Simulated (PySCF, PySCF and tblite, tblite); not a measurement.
**C4H5N3Si: a path driven as a shift of bonds, and NMR exchange**

Aim: the barrier and rate of a shift of bonds in C4H5N3Si (`N#Cc1cnn([SiH3])c1`), and what it does to NMR lines.

Computed with tblite 0.8.0 (tight binding) and PySCF 2.14.0 (DFT, with response routines of our own); each step states its level. Atoms count from 0 throughout.

## 1. The molecule as given

13 atoms, charge 0, multiplicity 1; geometry from: force field or distance geometry start.

Bonds of the start (Å): C1–C2 1.41, C2–C3 1.40, C2–C7 1.39, C3–H8 1.10, C3–N4 1.34, C7–H12 1.08, N0–C1 1.17, N4–N5 1.35, N5–C7 1.38, N5–Si6 1.77, Si6–H10 1.49, Si6–H11 1.49, Si6–H9 1.49.

## 2. GFN2-xTB relaxation, start minimum

What the job is given:

```
{"job": {"xc": "GFN2-xTB", "basis": "xTB", "kind": "relax"}, "charge": 0, "multiplicity": 1}
N      4.007300     0.638300    -0.347400
C      2.888100     0.306000    -0.266700
C      1.545100    -0.117200    -0.143800
C      1.038800    -1.416400    -0.055600
N     -0.295500    -1.455300     0.048700
N     -0.656500    -0.150700    -0.005500
Si    -2.342300     0.388600     0.075800
C      0.427100     0.701000    -0.112200
H      1.591800    -2.362000    -0.033200
H     -3.136900    -0.151300    -1.060000
H     -2.977300    -0.025900     1.363500
H     -2.402300     1.870900     0.007600
H      0.308200     1.774500    -0.155100
```

Command:

```
OMP_NUM_THREADS=1 python ens_run.py task.json out
```

This one command runs the whole study; its stages follow in the order run.

What it wrote:

```text
step      E/eV     max force
  0    -587.13788    2.864
  1    -587.09048    8.601
  2    -587.27302    1.741
  3    -587.31788    0.853
  4    -587.33324    0.271
  5    -587.34113    0.317
  6    -587.34868    0.313
  7    -587.35954    0.326
  8    -587.37230    0.382
  9    -587.38049    0.220
 10    -587.38341    0.129
 11    -587.38454    0.107
 12    -587.38541    0.076
 13    -587.38635    0.075
 14    -587.38714    0.078
 15    -587.38788    0.081
 16    -587.38864    0.071
 17    -587.38936    0.074
 18    -587.38997    0.074
 19    -587.39058    0.068
 20    -587.39136    0.089
 21    -587.39231    0.115
 22    -587.39332    0.103
 23    -587.39425    0.070
 24    -587.39498    0.055
 25    -587.39549    0.068
 26    -587.39580    0.062
 27    -587.39600    0.040
 28    -587.39616    0.036
 29    -587.39628    0.023
 30    -587.39635    0.022
 31    -587.39640    0.023
 32    -587.39645    0.024
 33    -587.39652    0.026
 34    -587.39661    0.026
 35    -587.39668    0.023
 36    -587.39674    0.018
 37    -587.39678    0.018
 38    -587.39683    0.017
 39    -587.39686    0.013
 40    -587.39689    0.013
 41    -587.39691    0.010
 42    -587.39692    0.009
 43    -587.39693    0.006
 44    -587.39693    0.005
 45    -587.39693    0.003
 46    -587.39694    0.002
```

Relaxing gained 0.259 eV and moved the atoms by 0.11 Å on average (rms).

## 3. Relaxed scan, to the middle

What the job is given:

```
{"job": {"xc": "GFN2-xTB", "basis": "xTB", "coordinate": [["d", [6, 5], 1], ["d", [6, 4], -1]], "kind": "drive"}, "charge": 0, "multiplicity": 1}
N      3.995575     0.524440    -0.341607
C      2.883012     0.259027    -0.254608
C      1.529555    -0.081300    -0.148191
C      0.970315    -1.382519    -0.045924
N     -0.331759    -1.316056     0.036060
N     -0.667228    -0.014922    -0.007700
Si    -2.388827     0.366091     0.085045
C      0.431320     0.756095    -0.118532
H      1.484916    -2.322596    -0.032398
H     -3.006763    -0.281708    -1.065316
H     -2.848092    -0.156049     1.366157
H     -2.423920     1.825922     0.011796
H      0.367507     1.824062    -0.168416
```

What it wrote:

```text
point  coordinate     E/eV
  0     -0.737     -587.35639
  1     -0.569     -587.25797
  2     -0.393     -587.13220
  3     -0.208     -587.01096
  4     -0.025     -586.91009
```

The highest point is number 4, 10.3 kcal/mol above the first.

## 4. Relaxed scan, from the middle, back

What the job is given:

```
{"job": {"xc": "GFN2-xTB", "basis": "xTB", "coordinate": [["d", [6, 5], 1], ["d", [6, 4], -1]], "kind": "drive"}, "charge": 0, "multiplicity": 1}
N      4.074677     0.023622    -0.331724
C      2.930601     0.009633    -0.253552
C      1.533433    -0.003833    -0.157783
C      0.689048    -1.120433    -0.042413
N     -0.554513    -0.686721     0.021877
N     -0.561460     0.651502    -0.045776
Si    -2.307449     0.013434     0.091066
C      0.672054     1.101990    -0.154939
H      0.944220    -2.160746    -0.006755
H     -2.736377    -0.707067    -1.098037
H     -2.582104    -0.571239     1.394467
H     -2.988820     1.320877     0.060985
H      0.904441     2.145574    -0.224326
```

What it wrote:

```text
point  coordinate     E/eV
  0     -0.161     -586.98312
  1     -0.273     -587.05051
  2     -0.385     -587.12622
  3     -0.494     -587.20566
  4     -0.600     -587.27860
  5     -0.701     -587.33935
  6     -0.799     -587.38101
  7     -0.892     -587.39662
```

## 5. Relaxed scan, from the middle, on

job is that of step 4.

What it wrote:

```text
point  coordinate     E/eV
  0      0.071     -586.86712
  1      0.208     -586.84380
  2      0.357     -586.90802
  3      0.492     -587.04580
  4      0.605     -587.17920
  5      0.708     -587.28843
  6      0.805     -587.35938
  7      0.898     -587.39105
```

The highest point is number 1, 0.5 kcal/mol above the first.

## 6. Nudged elastic band, leg 1

What the job is given:

```
{"job": {"xc": "GFN2-xTB", "basis": "xTB", "kind": "neb"}, "charge": 0, "multiplicity": 1}
N      3.998226     0.525084    -0.349330
C      2.885583     0.260275    -0.261372
C      1.532035    -0.079343    -0.153488
C      0.973355    -1.380288    -0.045095
N     -0.328767    -1.313977     0.036061
N     -0.664798    -0.013219    -0.013942
Si    -2.387654     0.363659     0.072423
C      0.433433     0.757771    -0.128037
H      1.488504    -2.319971    -0.026675
H     -2.999529    -0.287708    -1.079142
H     -2.849940    -0.158763     1.352187
H     -2.426613     1.823191    -0.002761
H      0.369557     1.825552    -0.182122
```

What it wrote:

```text
image   E - E0 / eV
  0       0.0000
  1       0.1114
  2       0.4012
  3       0.5546
  4       0.0529
  5       0.0034
  6       0.0001
```

The highest point is number 3, 12.8 kcal/mol above the first.

## 7. Saddle search, leg 1

What the job is given:

```
{"job": {"xc": "GFN2-xTB", "basis": "xTB", "kind": "saddle"}, "charge": 0, "multiplicity": 1}
N      4.085338    -0.036439    -0.272609
C      2.941256    -0.032690    -0.193332
C      1.544699     0.006403    -0.098980
C      0.641623    -1.054431     0.013788
N     -0.576186    -0.534788     0.074571
N     -0.516584     0.803724     0.006632
Si    -2.335647    -0.101964     0.151779
C      0.742422     1.163107    -0.098927
H      0.830318    -2.108710     0.053318
H     -2.799872    -0.833877    -1.022468
H     -2.655992    -0.693069     1.446667
H     -2.937868     1.232224     0.109170
H      1.036493     2.190509    -0.169608
```

What it wrote:

```text
step      E/eV     max force
  0    -586.84231   0.0519
  1    -586.84332   0.0782
  2    -586.84399   0.0226
  3    -586.84654   0.0335
  4    -586.85612   0.0897
  5    -586.85000   0.0318
  6    -586.85622   0.0409
  7    -586.86411   0.0584
  8    -586.87312   0.0661
  9    -586.88125   0.0691
 10    -586.89025   0.0736
 11    -586.89979   0.0640
 12    -586.91107   0.0850
 13    -586.92059   0.0906
 14    -586.92959   0.1644
 15    -586.92354   0.0609
 16    -586.92923   0.0391
 17    -586.93609   0.0942
 18    -586.93214   0.0297
 19    -586.93592   0.0405
 20    -586.93936   0.0443
 21    -586.94241   0.0295
 22    -586.94592   0.0682
 23    -586.94393   0.0203
 24    -586.94581   0.0277
 25    -586.94740   0.0294
 26    -586.94867   0.0188
 27    -586.94994   0.0440
 28    -586.94925   0.0107
 29    -586.94990   0.0165
 30    -586.95036   0.0170
 31    -586.95062   0.0090
 32    -586.95068   0.0114
 33    -586.95068   0.0000
lowest wavenumbers (cm-1): -153.8 68.8 139.1 175.3 241.2 421.6
```

Point group Cs; 1 imaginary mode, 154i cm⁻¹, carried by Si6, H9, H11, N4. Steps downhill from it reached both ends.

## 8. DFT refinement, start: B3LYP-D3(BJ)/def2-SVP

What the job is given:

```
{"job": {"xc": "B3LYP", "basis": "def2-SVP", "kind": "refine"}, "charge": 0, "multiplicity": 1}
N      3.995575     0.524440    -0.341607
C      2.883012     0.259027    -0.254608
C      1.529555    -0.081300    -0.148191
C      0.970315    -1.382519    -0.045924
N     -0.331759    -1.316056     0.036060
N     -0.667228    -0.014922    -0.007700
Si    -2.388827     0.366091     0.085045
C      0.431320     0.756095    -0.118532
H      1.484916    -2.322596    -0.032398
H     -3.006763    -0.281708    -1.065316
H     -2.848092    -0.156049     1.366157
H     -2.423920     1.825922     0.011796
H      0.367507     1.824062    -0.168416
```

What it wrote:

```text
step      E/eV     max force
  0    -16568.12508   1.8807
  1    -16568.22687   0.5288
  2    -16568.23259   0.0541
  3    -16568.23279   0.0454
  4    -16568.23202   0.1118
  5    -16568.23306   0.0310
  6    -16568.23312   0.0153
```

Wall time 88 s (1 thread of Arm Neoverse V1, shared host); peak memory 0.66 GiB.

The energy fell by 0.108 eV, and the atoms moved 0.05 Å (root mean square).

DFT refinement, saddle of leg 1: B3LYP-D3(BJ)/def2-SVP:

What the job is given:

```
{"job": {"xc": "B3LYP", "basis": "def2-SVP", "kind": "refine"}, "charge": 0, "multiplicity": 1}
N      3.960361     0.063113    -0.695457
C      2.848170     0.036556    -0.417800
C      1.486791     0.005038    -0.087144
C      0.651811    -1.118281    -0.005066
N     -0.544439    -0.717982     0.380838
N     -0.540550     0.623998     0.524768
Si    -2.240924     0.000390     0.056912
C      0.658211     1.090168     0.231795
H      0.883509    -2.149305    -0.184636
H     -2.655089    -1.066250    -0.864608
H     -2.755371    -0.142467     1.402787
H     -2.648404     1.240546    -0.617199
H      0.895923     2.134477     0.274809
```

What it wrote:

```text
step      E/eV     max force
  0    -16567.01294   1.8617
  1    -16567.22672   0.7119
  2    -16567.25393   0.1650
  3    -16567.25676   0.1044
  4    -16567.25824   0.1035
  5    -16567.25755   0.0302
  6    -16567.25760   0.0089
```

Wall time 85 s (1 thread of Arm Neoverse V1, shared host); peak memory 0.65 GiB.

The energy fell by 0.245 eV, and the atoms moved 0.08 Å (root mean square).

(Part 1 of 2 ends here.)
